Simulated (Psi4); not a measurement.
**BiCl3 (SMILES [Cl][Bi]([Cl])[Cl]): wB97X/def2-SVP (core potential)**

What is the vertical ionisation energy of BiCl3 at wB97X/def2-SVP (core potential)? 

The calculation is run with Psi4 1.11.

3 further runs of the same task are left out: 3 that didn't finish.

**1. The molecule**

The species is BiCl3 (4 atoms), meant as a singlet with charge 0. As SMILES, `[Cl][Bi]([Cl])[Cl]`. The coordinates come from a PBE0-D4/def2-TZVP relaxation.

Bond lengths: Cl1–Bi2 2.424 Å, Bi2–Cl3 2.424 Å, Bi2–Cl4 2.424 Å. Angles: Cl1–Bi2–Cl3 98.0°, Cl1–Bi2–Cl4 98.0°, Cl3–Bi2–Cl4 98.0°.

**2. Energy and gradient at wB97X/def2-SVP (core potential)**

The input, input.inp:

```
memory 1600 mb

molecule {
  Cl     1.98137784     0.90026553     3.39243634
  Bi    -1.52047364    -0.16780768     0.63986127
  Cl     0.37624447    -3.78323170    -1.43656980
  Cl    -0.73226887     2.93682337    -2.63408925
  units au
  symmetry c1
  no_reorient
  no_com
}

set {
  basis def2-SVP
  puream true
  e_convergence 1e-09
  d_convergence 1e-08
  scf_type pk
  dft_radial_points 99
  dft_spherical_points 590
}

e_tot, wfn = gradient("wb97x", return_wfn=True)
oeprop(wfn, "DIPOLE", "LOWDIN_CHARGES", "QUADRUPOLE", title="WB97X")
```

On the command line:

```sh
$ psi4 -i input.inp -o input.out -n 1
```

input.out:

```text
[...]
    !!!  WARNING: ECP capability is in beta. Please check occupations closely.  !!!
[...]
  Running in c1 symmetry.
[...]
  Nuclear repulsion =  381.458221400995626
[...]
  Multiplicity = 1
[...]
  Nalpha       = 37
  Nbeta        = 37
[...]
    Number of basis functions: 80
[...]
   @RKS iter   1: -1594.87507901964932   -2.05317e+00   4.42359e-03 ADIIS/DIIS
[...]
   @RKS iter  12: -1594.95366960688239   -2.27374e-12   2.42697e-09 DIIS
[...]
    Orbital Energies [Eh]
    ---------------------
    Doubly Occupied:
       1A   -101.464297     2A   -101.464252     3A   -101.464244
       4A     -9.537108     5A     -9.537087     6A     -9.537079
       7A     -7.303285     8A     -7.303272     9A     -7.303265
      10A     -7.296247    11A     -7.296239    12A     -7.296232
      13A     -7.296134    14A     -7.296122    15A     -7.296116
      16A     -6.177545    17A     -3.917672    18A     -3.917671
      19A     -3.914146    20A     -1.275107    21A     -1.275105
      22A     -1.268604    23A     -1.268603    24A     -1.266424
      25A     -0.969094    26A     -0.922564    27A     -0.922552
      28A     -0.734455    29A     -0.494363    30A     -0.494354
      31A     -0.470305    32A     -0.433311    33A     -0.433305
      34A     -0.416129    35A     -0.416122    36A     -0.413503
[...]
  @RKS Final Energy: -1594.95366960688239
   => Energetics <=
    Nuclear Repulsion Energy =            381.4582214009956260
    One-Electron Energy =               -3040.2489346897828000
    Two-Electron Energy =                1140.3705309478314120
    DFT Exchange-Correlation Energy =     -76.5334872659267091
    Empirical Dispersion Energy =           0.0000000000000000
    VV10 Nonlocal Energy =                  0.0000000000000000
    Total Energy =                      -1594.9536696068823858
[...]
  -Total Gradient:
     Atom            X                  Y                   Z
    ------   -----------------  -----------------  -----------------
       1       -0.006055263872    -0.001943211986    -0.005316219455
       2        0.021790479053     0.001977460459    -0.009167018410
       3       -0.003061567192     0.006765847231     0.003667152979
       4       -0.001004376888    -0.005750801910     0.005912886117
[...]
 Multipole Moments:
 ------------------------------------------------------------------------------------
     Multipole            Electronic (a.u.)      Nuclear  (a.u.)        Total (a.u.)
 ------------------------------------------------------------------------------------
 L = 1.  Multiply by 2.5417464519 to convert [e a0] to [Debye]
 Dipole X            :          5.7841422           -7.3398852           -1.5557431
 Dipole Y            :          2.8040064           -2.9440042           -0.1399978
 Dipole Z            :         -2.5338705            3.1870231            0.6531527
 Magnitude           :                                                    1.6930872
 L = 2.  Multiply by 1.3450342976 to convert [e a0^2] to [Debye ang]
 Quadrupole XX       :       -177.6403540          131.4341297          -46.2062243
 Quadrupole XY       :         25.1911410          -24.5649843            0.6261567
[...]
```

Wall time 37 s (1 thread of Intel Xeon at 2.50GHz (Skylake/Cascade Lake), shared host); peak memory 0.67 GiB.

**3. The doublet cation**

The input, input.inp:

```
memory 1600 MB

molecule {
  1 2
  Cl
  Bi 1 2.423863
  Cl 2 2.423862 1 98.04175
  Cl 2 2.423768 3 98.03208 1 99.36105
  symmetry c1
  no_reorient
  no_com
}

set reference uks
set puream true
set e_convergence 1e-09
set d_convergence 1e-08
set scf_type pk
set dft_radial_points 99
set dft_spherical_points 590
set maxiter 200

e_tot, wfn = gradient('wb97x/def2-SVP', return_wfn=True)
oeprop(wfn, 'LOWDIN_CHARGES', 'MULLIKEN_CHARGES', 'WIBERG_LOWDIN_INDICES', title='WB97X')
print_variables()
```

On the command line:

```sh
$ psi4 -n 1 input.inp input.out
```

input.out, cut to the lines that bear on the results:

```text
[...]
  Running in c1 symmetry.
[...]
  Nuclear repulsion =  381.458245987238683
[...]
  Multiplicity = 2
[...]
  Nalpha       = 37
  Nbeta        = 36
[...]
    Number of basis functions: 80
[...]
   @UKS iter   1: -1594.45194900386423   -1.66468e+00   4.12110e-03 ADIIS/DIIS
[...]
   @UKS iter  21: -1594.55323357510247   -2.09184e-11   9.12235e-09 DIIS
[...]
   @S^2 Observed:                7.775141356E-01
[...]
  @UKS Final Energy: -1594.55323357510247
   => Energetics <=
    Nuclear Repulsion Energy =            381.4582459872386835
    One-Electron Energy =               -3023.3162156785410843
    Two-Electron Energy =                1123.6330677455516707
    DFT Exchange-Correlation Energy =     -76.3283316293516378
    Empirical Dispersion Energy =           0.0000000000000000
    VV10 Nonlocal Energy =                  0.0000000000000000
    Total Energy =                      -1594.5532335751024675
[...]
 Multipole Moments:
 ------------------------------------------------------------------------------------
     Multipole            Electronic (a.u.)      Nuclear  (a.u.)        Total (a.u.)
 ------------------------------------------------------------------------------------
 L = 1.  Multiply by 2.5417464519 to convert [e a0] to [Debye]
 Dipole X            :         39.7887124          -39.1823146            0.6063979
 Dipole Y            :         33.7741573          -33.2595232            0.5146341
 Dipole Z            :         29.3306215          -28.8837347            0.4468868
 Magnitude           :                                                    0.9122908
[...]
  -Total Gradient:
     Atom            X                  Y                   Z
    ------   -----------------  -----------------  -----------------
       1       -0.004284135293    -0.003631644240    -0.001364541561
       2        0.005808494504     0.004942752761     0.004296029307
       3       -0.004285414912    -0.001863807863    -0.003409690911
       4       -0.002525264939    -0.003928427200    -0.003412978121
[...]
  Mulliken Charges: (a.u.)
   Center  Symbol    Alpha    Beta     Spin     Total
       1    CL     8.68669  8.37270  0.31399 -0.05939
       2    BI    10.93998 10.88180  0.05818  1.17822
       3    CL     8.68670  8.37270  0.31399 -0.05940
       4    CL     8.68663  8.37280  0.31383 -0.05943
   Total alpha = 37.00000, Total beta = 36.00000, Total charge =  1.00000
[...]
```

Wall time 60 s (1 thread of Intel Xeon at 2.50GHz (Skylake/Cascade Lake), shared host); peak memory 0.67 GiB.

**4. Outcome**

At wB97X/def2-SVP (core potential):

```
                                          quantity           value
                       singlet BiCl3: total energy  -1594.95367 Eh
                      singlet BiCl3: dipole moment          4.30 D
                        singlet BiCl3: HOMO energy       -10.70 eV
                        singlet BiCl3: LUMO energy        -0.05 eV
                      singlet BiCl3: HOMO–LUMO gap        10.66 eV
                      doublet cation: total energy  -1594.55323 Eh
doublet cation: HOMO energy (highest over α and β)       -16.86 eV
 doublet cation: LUMO energy (lowest over α and β)       -11.08 eV
                              doublet cation: ⟨S²⟩           0.778
vertical ionisation energy (to the doublet cation)       10.896 eV
```

**Reading.** The vertical ionisation energy comes to 10.90 eV (1051 kJ/mol). −ε(HOMO) before ionisation, 10.70 eV, is 0.19 eV below this ionisation energy.
